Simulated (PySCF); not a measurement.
# CH7B2FN2: core binding energies at several levels of theory, part 4 of 4

PySCF 2.14.0. Atoms count from 0. Earlier steps stand in the parts before.

**9. Core-electron binding energies: SCAN, X2C**

What the job is given:

```
{"job": {"kind": "xps", "basis": "def2-TZVP"}, "charge": 0, "multiplicity": 1}
B     -2.397281    -0.142111    -0.039481
N     -1.443226     0.878536    -0.110410
B      0.004476     0.777608    -0.076393
F      0.690382     1.928505    -0.189630
N      0.695096    -0.426887     0.065674
C      2.125458    -0.581597     0.102400
H     -2.033631    -1.292962     0.079562
H     -3.575591     0.123327    -0.096387
H     -1.784936     1.829197    -0.215634
H      0.154334    -1.278901     0.146647
H      2.600509     0.404846     0.018990
H      2.469919    -1.040222     1.045257
H      2.498765    -1.203683    -0.729517
```

Level: delta-SCF UKS SCAN, def2-TZVP on the ionised atom, pcseg-1 elsewhere, spin-free X2C.

What it wrote:

```text
ground state, core basis on atom 0 (B), 136 functions
  cycle   1  E = -301.45200162  |g| = 6.24e-01
  cycle   2  E = -301.37636629  |g| = 8.93e-01
  cycle   3  E = -301.53106400  |g| = 8.96e-02
  cycle   4  E = -301.53290466  |g| = 2.88e-02
  cycle   5  E = -301.53308158  |g| = 1.17e-02
  cycle   6  E = -301.53310986  |g| = 4.02e-03
  cycle   7  E = -301.53311327  |g| = 9.17e-04
  cycle   8  E = -301.53311370  |g| = 2.85e-04
  E(ground) = -301.54225110 Eh
hole in B 1s of atom 0
  cycle   1  E = -293.92949916  |g| = 1.13e+00
  cycle   2  E = -292.31980369  |g| = 1.63e+00
  cycle   3  E = -294.02092677  |g| = 7.29e-01
  cycle   4  E = -294.28050020  |g| = 2.50e-01
  cycle   5  E = -294.30757465  |g| = 1.83e-01
  cycle   6  E = -294.32232419  |g| = 7.35e-02
  cycle   7  E = -294.32564013  |g| = 3.08e-02
  cycle   8  E = -294.32647494  |g| = 1.64e-02
  cycle   9  E = -294.32709173  |g| = 2.04e-02
  cycle  10  E = -294.32763405  |g| = 1.11e-02
  cycle  11  E = -294.32779137  |g| = 4.07e-03
  cycle  12  E = -294.32782735  |g| = 2.48e-03
  cycle  13  E = -294.32783222  |g| = 8.61e-04
  cycle  14  E = -294.32783401  |g| = 3.65e-04
  E(ion) = -294.33772596 Eh   <S^2> = 1.0100   hole on atom = 1.000   binding energy = 196.045 eV
ground state, core basis on atom 1 (N), 136 functions
  cycle   1  E = -301.54991186  |g| = 1.14e-02
  cycle   2  E = -301.54991397  |g| = 8.08e-03
  cycle   3  E = -301.54992930  |g| = 2.70e-03
  cycle   4  E = -301.54993149  |g| = 5.11e-04
  cycle   5  E = -301.54993156  |g| = 2.02e-04
  E(ground) = -301.55598979 Eh
hole in N 1s of atom 1
  cycle   1  E = -285.96539326  |g| = 1.81e+00
  cycle   2  E = -285.43917495  |g| = 1.84e+00
  cycle   3  E = -286.55776829  |g| = 4.80e-01
  cycle   4  E = -286.61493322  |g| = 2.72e-01
  cycle   5  E = -286.64597071  |g| = 4.64e-02
  cycle   6  E = -286.64670565  |g| = 2.62e-02
  cycle   7  E = -286.64695562  |g| = 4.63e-03
  cycle   8  E = -286.64696473  |g| = 1.66e-03
  cycle   9  E = -286.64696661  |g| = 5.64e-04
  cycle  10  E = -286.64696710  |g| = 2.54e-04
  E(ion) = -286.65176636 Eh   <S^2> = 0.7632   hole on atom = 1.000   binding energy = 405.565 eV
ground state, core basis on atom 2 (B), 136 functions
  cycle   1  E = -301.54154877  |g| = 3.51e-02
  cycle   2  E = -301.54144086  |g| = 4.09e-02
  cycle   3  E = -301.54175471  |g| = 8.59e-03
  cycle   4  E = -301.54176387  |g| = 3.25e-03
  cycle   5  E = -301.54176519  |g| = 7.02e-04
  cycle   6  E = -301.54176520  |g| = 2.58e-04
  E(ground) = -301.54967468 Eh
hole in B 1s of atom 2
  cycle   1  E = -293.88646844  |g| = 1.16e+00
  cycle   2  E = -293.04392994  |g| = 1.58e+00
  cycle   3  E = -294.14973540  |g| = 4.71e-01
  cycle   4  E = -294.22221678  |g| = 3.05e-01
  cycle   5  E = -294.26455133  |g| = 9.20e-02
  cycle   6  E = -294.26812016  |g| = 3.20e-02
  cycle   7  E = -294.26855962  |g| = 1.20e-02
  cycle   8  E = -294.26867185  |g| = 7.43e-03
  cycle   9  E = -294.26874934  |g| = 4.12e-03
  cycle  10  E = -294.26878707  |g| = 2.78e-03
  cycle  11  E = -294.26879900  |g| = 9.89e-04
  cycle  12  E = -294.26879890  |g| = 3.63e-04
  E(ion) = -294.27951613 Eh   <S^2> = 0.7928   hole on atom = 1.000   binding energy = 197.831 eV
ground state, core basis on atom 3 (F), 136 functions
  cycle   1  E = -301.57729776  |g| = 6.57e-02
  cycle   2  E = -301.57639600  |g| = 9.93e-02
  cycle   3  E = -301.57770610  |g| = 1.18e-02
  cycle   4  E = -301.57772649  |g| = 3.70e-03
  cycle   5  E = -301.57772805  |g| = 7.68e-04
  cycle   6  E = -301.57772915  |g| = 9.73e-05
  E(ground) = -301.58765679 Eh
hole in F 1s of atom 3
  cycle   1  E = -275.23680743  |g| = 2.46e+00
  cycle   2  E = -275.25989962  |g| = 1.81e+00
  cycle   3  E = -276.03264737  |g| = 3.90e-01
  cycle   4  E = -276.04612969  |g| = 3.05e-01
  cycle   5  E = -276.09075315  |g| = 4.95e-02
  cycle   6  E = -276.09166754  |g| = 2.68e-02
  cycle   7  E = -276.09199234  |g| = 4.11e-03
  cycle   8  E = -276.09199988  |g| = 1.91e-03
  cycle   9  E = -276.09200162  |g| = 4.34e-04
  E(ion) = -276.10933929 Eh   <S^2> = 0.7557   hole on atom = 1.000   binding energy = 693.300 eV
ground state, core basis on atom 4 (N), 136 functions
  cycle   1  E = -301.54911411  |g| = 9.69e-02
  cycle   2  E = -301.54642313  |g| = 1.63e-01
  cycle   3  E = -301.55050277  |g| = 7.57e-03
  cycle   4  E = -301.55051318  |g| = 3.36e-03
  cycle   5  E = -301.55051491  |g| = 5.94e-04
  cycle   6  E = -301.55051314  |g| = 1.79e-04
  E(ground) = -301.55687364 Eh
hole in N 1s of atom 4
  cycle   1  E = -285.96855953  |g| = 1.81e+00
  cycle   2  E = -285.30953797  |g| = 1.91e+00
  cycle   3  E = -286.55702683  |g| = 4.81e-01
  cycle   4  E = -286.62540404  |g| = 2.39e-01
  cycle   5  E = -286.64488082  |g| = 6.07e-02
  cycle   6  E = -286.64606910  |g| = 1.74e-02
  cycle   7  E = -286.64620583  |g| = 5.33e-03
  cycle   8  E = -286.64621610  |g| = 2.73e-03
  cycle   9  E = -286.64622062  |g| = 7.06e-04
  cycle  10  E = -286.64622152  |g| = 2.17e-04
  E(ion) = -286.65146636 Eh   <S^2> = 0.7629   hole on atom = 1.000   binding energy = 405.597 eV
ground state, core basis on atom 5 (C), 136 functions
  cycle   1  E = -301.53909425  |g| = 1.62e-02
  cycle   2  E = -301.53906130  |g| = 1.91e-02
  cycle   3  E = -301.53913887  |g| = 3.17e-03
  cycle   4  E = -301.53913995  |g| = 2.00e-03
  cycle   5  E = -301.53914118  |g| = 2.02e-04
  E(ground) = -301.54690242 Eh
hole in C 1s of atom 5
  cycle   1  E = -290.26709828  |g| = 1.46e+00
  cycle   2  E = -288.93594745  |g| = 1.85e+00
  cycle   3  E = -290.60271901  |g| = 6.09e-01
  cycle   4  E = -290.76128881  |g| = 3.01e-01
  cycle   5  E = -290.79620914  |g| = 8.29e-02
  cycle   6  E = -290.79859855  |g| = 3.91e-02
  cycle   7  E = -290.79922329  |g| = 1.28e-02
  cycle   8  E = -290.79929413  |g| = 5.63e-03
  cycle   9  E = -290.79932039  |g| = 2.72e-03
  cycle  10  E = -290.79932559  |g| = 1.81e-03
  cycle  11  E = -290.79932672  |g| = 5.96e-04
  cycle  12  E = -290.79932783  |g| = 1.95e-04
  E(ion) = -290.80598994 Eh   <S^2> = 0.7682   hole on atom = 1.000   binding energy = 292.275 eV
```

Wall time 41 s (1 thread of Arm Neoverse V1, shared host); peak memory 0.57 GiB.

The holes in one table. −ε is the ground-state orbital energy:

```
     hole  stands for                 environment          ΔSCF (eV)  −ε (eV)   ⟨S²⟩
B1s on B0          B0      boron bonded to N, 2 H  196.05 (doubtful)    180.0  1.010
N1s on N1          N1   nitrogen bonded to 2 B, H             405.56    385.9  0.763
B1s on B2          B2      boron bonded to F, 2 N             197.83    181.4  0.793
F1s on F3          F3        fluorine bonded to B             693.30    666.4  0.756
N1s on N4          N4  nitrogen bonded to C, B, H             405.60    385.8  0.763
C1s on C5          C5   methyl carbon bonded to N             292.28    274.4  0.768
```

Doubtful: the ion did not converge, its hole moved, or its ⟨S²⟩ is well above 0.75.

**10. X-ray photoelectron lines: SCAN, non-relativistic**

Same as in step 9 but for these lines:

```diff
@@ -1,2 +1,2 @@
-{"job": {"kind": "xps", "basis": "def2-TZVP"}, "charge": 0, "multiplicity": 1}
+{"job": {"kind": "xps", "x2c": false}, "charge": 0, "multiplicity": 1}
 B     -2.397281    -0.142111    -0.039481
```

With the program's defaults for keys left out, this is: delta-SCF UKS SCAN, pcX-2 on the ionised atom, pcseg-1 elsewhere, non-relativistic.

What it wrote:

```text
ground state, core basis on atom 0 (B), 150 functions
  cycle   1  E = -301.28634760  |g| = 6.16e-01
  cycle   2  E = -301.21392003  |g| = 8.78e-01
  cycle   3  E = -301.36365595  |g| = 8.82e-02
  cycle   4  E = -301.36543348  |g| = 2.86e-02
  cycle   5  E = -301.36560825  |g| = 1.18e-02
  cycle   6  E = -301.36563727  |g| = 4.00e-03
  cycle   7  E = -301.36564141  |g| = 9.53e-04
  cycle   8  E = -301.36564188  |g| = 2.94e-04
  E(ground) = -301.37504218 Eh
hole in B 1s of atom 0
  cycle   1  E = -293.76369495  |g| = 1.16e+00
  cycle   2  E = -292.05866486  |g| = 1.81e+00
  cycle   3  E = -293.92837896  |g| = 6.63e-01
  cycle   4  E = -294.13541737  |g| = 2.64e-01
  cycle   5  E = -294.15943279  |g| = 1.69e-01
  cycle   6  E = -294.17184338  |g| = 7.18e-02
  cycle   7  E = -294.17500453  |g| = 2.92e-02
  cycle   8  E = -294.17586890  |g| = 1.59e-02
  cycle   9  E = -294.17633306  |g| = 1.84e-02
  cycle  10  E = -294.17669472  |g| = 8.99e-03
  cycle  11  E = -294.17681628  |g| = 3.75e-03
  cycle  12  E = -294.17683789  |g| = 1.49e-03
  cycle  13  E = -294.17684105  |g| = 5.40e-04
  cycle  14  E = -294.17683992  |g| = 4.89e-04
  E(ion) = -294.18614924 Eh   <S^2> = 1.0279   hole on atom = 1.000   binding energy = 195.620 eV
ground state, core basis on atom 1 (N), 150 functions
  cycle   1  E = -301.38448924  |g| = 4.42e-02
  cycle   2  E = -301.38449160  |g| = 8.78e-03
  cycle   3  E = -301.38448773  |g| = 9.21e-03
  cycle   4  E = -301.38451082  |g| = 1.06e-03
  cycle   5  E = -301.38451017  |g| = 2.85e-04
  E(ground) = -301.39005574 Eh
hole in N 1s of atom 1
  cycle   1  E = -285.80572618  |g| = 1.86e+00
  cycle   2  E = -285.23860265  |g| = 2.03e+00
  cycle   3  E = -286.44241779  |g| = 4.23e-01
  cycle   4  E = -286.47293249  |g| = 2.81e-01
  cycle   5  E = -286.50610898  |g| = 4.64e-02
  cycle   6  E = -286.50675505  |g| = 2.90e-02
  cycle   7  E = -286.50705647  |g| = 6.48e-03
  cycle   8  E = -286.50707145  |g| = 1.72e-03
  cycle   9  E = -286.50707305  |g| = 6.97e-04
  cycle  10  E = -286.50707376  |g| = 2.79e-04
  E(ion) = -286.51149495 Eh   <S^2> = 0.7644   hole on atom = 1.000   binding energy = 404.866 eV
ground state, core basis on atom 2 (B), 150 functions
  cycle   1  E = -301.37269511  |g| = 4.69e-02
  cycle   2  E = -301.37256268  |g| = 4.54e-02
  cycle   3  E = -301.37291410  |g| = 1.38e-02
  cycle   4  E = -301.37293857  |g| = 5.54e-03
  cycle   5  E = -301.37294418  |g| = 9.38e-04
  cycle   6  E = -301.37294433  |g| = 2.99e-04
  E(ground) = -301.38115308 Eh
hole in B 1s of atom 2
  cycle   1  E = -293.71814886  |g| = 1.18e+00
  cycle   2  E = -292.77185481  |g| = 1.74e+00
  cycle   3  E = -294.00868215  |g| = 4.43e-01
  cycle   4  E = -294.05292020  |g| = 3.47e-01
  cycle   5  E = -294.10847487  |g| = 9.77e-02
  cycle   6  E = -294.11230575  |g| = 3.27e-02
  cycle   7  E = -294.11273664  |g| = 1.50e-02
  cycle   8  E = -294.11287983  |g| = 8.96e-03
  cycle   9  E = -294.11295256  |g| = 4.37e-03
  cycle  10  E = -294.11298734  |g| = 3.12e-03
  cycle  11  E = -294.11300152  |g| = 1.05e-03
  cycle  12  E = -294.11300171  |g| = 3.83e-04
  E(ion) = -294.12296222 Eh   <S^2> = 0.8009   hole on atom = 1.000   binding energy = 197.505 eV
ground state, core basis on atom 3 (F), 150 functions
  cycle   1  E = -301.41204843  |g| = 6.92e-02
  cycle   2  E = -301.41153187  |g| = 7.70e-02
  cycle   3  E = -301.41223338  |g| = 2.45e-02
  cycle   4  E = -301.41230697  |g| = 4.25e-03
  cycle   5  E = -301.41230927  |g| = 9.10e-04
  cycle   6  E = -301.41231186  |g| = 2.01e-04
  E(ground) = -301.42247229 Eh
hole in F 1s of atom 3
  cycle   1  E = -275.09679598  |g| = 2.57e+00
  cycle   2  E = -275.09028987  |g| = 2.08e+00
  cycle   3  E = -275.93122829  |g| = 3.52e-01
  cycle   4  E = -275.92731004  |g| = 3.17e-01
  cycle   5  E = -275.97534886  |g| = 4.88e-02
  cycle   6  E = -275.97610474  |g| = 3.17e-02
  cycle   7  E = -275.97656899  |g| = 4.96e-03
  cycle   8  E = -275.97657963  |g| = 2.04e-03
  cycle   9  E = -275.97658248  |g| = 4.60e-04
  E(ion) = -275.99386868 Eh   <S^2> = 0.7563   hole on atom = 1.000   binding energy = 691.948 eV
ground state, core basis on atom 4 (N), 150 functions
  cycle   1  E = -301.38364016  |g| = 1.06e-01
  cycle   2  E = -301.38095172  |g| = 1.63e-01
  cycle   3  E = -301.38502628  |g| = 1.26e-02
  cycle   4  E = -301.38503449  |g| = 9.56e-03
  cycle   5  E = -301.38505559  |g| = 7.76e-04
  cycle   6  E = -301.38505419  |g| = 1.89e-04
  E(ground) = -301.39097848 Eh
hole in N 1s of atom 4
  cycle   1  E = -285.80879798  |g| = 1.86e+00
  cycle   2  E = -285.10432358  |g| = 2.11e+00
  cycle   3  E = -286.44159339  |g| = 4.24e-01
  cycle   4  E = -286.48432246  |g| = 2.45e-01
  cycle   5  E = -286.50518784  |g| = 6.03e-02
  cycle   6  E = -286.50630307  |g| = 1.80e-02
  cycle   7  E = -286.50644577  |g| = 6.61e-03
  cycle   8  E = -286.50646194  |g| = 2.95e-03
  cycle   9  E = -286.50646682  |g| = 8.18e-04
  cycle  10  E = -286.50646691  |g| = 2.64e-04
  E(ion) = -286.51152105 Eh   <S^2> = 0.7638   hole on atom = 1.000   binding energy = 404.891 eV
ground state, core basis on atom 5 (C), 150 functions
  cycle   1  E = -301.37250789  |g| = 3.88e-02
  cycle   2  E = -301.37248447  |g| = 1.63e-02
  cycle   3  E = -301.37248765  |g| = 1.57e-02
  cycle   4  E = -301.37254097  |g| = 1.76e-03
  cycle   5  E = -301.37254171  |g| = 2.02e-04
  E(ground) = -301.37993281 Eh
hole in C 1s of atom 5
  cycle   1  E = -290.10231006  |g| = 1.50e+00
  cycle   2  E = -288.70992916  |g| = 2.02e+00
  cycle   3  E = -290.48984741  |g| = 5.56e-01
  cycle   4  E = -290.61160884  |g| = 3.03e-01
  cycle   5  E = -290.64710406  |g| = 8.48e-02
  cycle   6  E = -290.64945661  |g| = 3.64e-02
  cycle   7  E = -290.64997617  |g| = 1.40e-02
  cycle   8  E = -290.65005644  |g| = 5.83e-03
  cycle   9  E = -290.65007923  |g| = 2.73e-03
  cycle  10  E = -290.65008470  |g| = 1.98e-03
  cycle  11  E = -290.65008770  |g| = 5.73e-04
  cycle  12  E = -290.65008772  |g| = 2.21e-04
  E(ion) = -290.65666193 Eh   <S^2> = 0.7697   hole on atom = 1.000   binding energy = 291.795 eV
```

Run time: 43 s. Hardware: 1 thread of Arm Neoverse V1, shared host; peak memory 0.57 GiB.

The holes in one table. −ε is the ground-state orbital energy:

```
     hole  stands for                 environment          ΔSCF (eV)  −ε (eV)   ⟨S²⟩
B1s on B0          B0      boron bonded to N, 2 H  195.62 (doubtful)    180.0  1.028
N1s on N1          N1   nitrogen bonded to 2 B, H             404.87    385.8  0.764
B1s on B2          B2      boron bonded to F, 2 N             197.51    181.4  0.801
F1s on F3          F3        fluorine bonded to B             691.95    665.7  0.756
N1s on N4          N4  nitrogen bonded to C, B, H             404.89    385.7  0.764
C1s on C5          C5   methyl carbon bonded to N             291.80    274.4  0.770
```

Doubtful: the ion did not converge, its hole moved, or its ⟨S²⟩ is well above 0.75.

**11. What came out**

What follows sums up all 4 parts.

| quantity | value |
| --- | --- |
| point group | Cs |
| rotational constants (main isotopes) | 5.85, 2.46, 1.75 GHz |
| N1s binding energies, SCAN/pcX-2 | N4 405.10, N1 405.08 eV |
| B1s binding energies, SCAN/pcX-2 (standing for 1 of 2 atoms) | B2 197.55 eV |
| F1s binding energies, SCAN/pcX-2 | F3 692.59 eV |
| C1s binding energies, SCAN/pcX-2 | C5 291.90 eV |
| B1s binding energies, B3LYP/pcX-2 | B2 197.90, B0 196.07 eV |
| N1s binding energies, B3LYP/pcX-2 | N4 405.01, N1 404.96 eV |
| F1s binding energies, B3LYP/pcX-2 | F3 692.29 eV |
| C1s binding energies, B3LYP/pcX-2 | C5 291.98 eV |
| N1s binding energies, PBE0/pcX-2 | N4 404.59, N1 404.53 eV |
| B1s binding energies, PBE0/pcX-2 (standing for 1 of 2 atoms) | B2 197.20 eV |
| F1s binding energies, PBE0/pcX-2 | F3 691.68 eV |
| C1s binding energies, PBE0/pcX-2 | C5 291.40 eV |
| N1s binding energies, PBE/pcX-2 | N4 404.26, N1 404.21 eV |
| B1s binding energies, PBE/pcX-2 (standing for 1 of 2 atoms) | B2 196.59 eV |
| F1s binding energies, PBE/pcX-2 | F3 691.41 eV |
| C1s binding energies, PBE/pcX-2 | C5 291.01 eV |
| N1s binding energies, HF/pcX-2 | N4 404.60, N1 404.56 eV |
| B1s binding energies, HF/pcX-2 (standing for 1 of 2 atoms) | B2 198.08 eV |
| F1s binding energies, HF/pcX-2 | F3 691.82 eV |
| C1s binding energies, HF/pcX-2 | C5 291.78 eV |
| N1s binding energies, SCAN/pcX-1 | N1 405.11, N4 405.11 eV |
| B1s binding energies, SCAN/pcX-1 (standing for 1 of 2 atoms) | B2 197.62 eV |
| F1s binding energies, SCAN/pcX-1 | F3 692.80 eV |
| C1s binding energies, SCAN/pcX-1 | C5 291.91 eV |
| N1s binding energies, SCAN/def2-TZVP | N4 405.60, N1 405.56 eV |
| B1s binding energies, SCAN/def2-TZVP (standing for 1 of 2 atoms) | B2 197.83 eV |
| F1s binding energies, SCAN/def2-TZVP | F3 693.30 eV |
| C1s binding energies, SCAN/def2-TZVP | C5 292.28 eV |
| N1s binding energies, SCAN/pcX-2, non-relativistic | N4 404.89, N1 404.87 eV |
| B1s binding energies, SCAN/pcX-2, non-relativistic (standing for 1 of 2 atoms) | B2 197.51 eV |
| F1s binding energies, SCAN/pcX-2, non-relativistic | F3 691.95 eV |
| C1s binding energies, SCAN/pcX-2, non-relativistic | C5 291.80 eV |

Single values in the summary come from the first sound run of each kind (SCAN/pcX-2), which need not be the best level. The start of the PBE0/def2-SVP relaxation was shaken at random by about 0.01 Å, so part of the energy gained, and of the first lengths quoted, undoes that. Relaxing lowered the energy by 0.145 eV in 12 steps; the close pair that moved most is B0–H6, from 1.146 to 1.213 Å. At SCAN/pcX-2: the N1s levels computed lie within 0.02 eV of one another, too close to rank. At B3LYP/pcX-2: The B1s levels kept as sound span 1.83 eV, from B0 (boron bonded to N, 2 H) up to B2 (boron bonded to F, 2 N). At B3LYP/pcX-2: the N1s levels computed lie within 0.05 eV of one another, too close to rank. At PBE0/pcX-2: the N1s levels computed lie within 0.06 eV of one another, too close to rank. At HF/pcX-2: the N1s levels computed lie within 0.04 eV of one another, too close to rank. At SCAN/pcX-1: the N1s levels computed lie within 0.00 eV of one another, too close to rank.
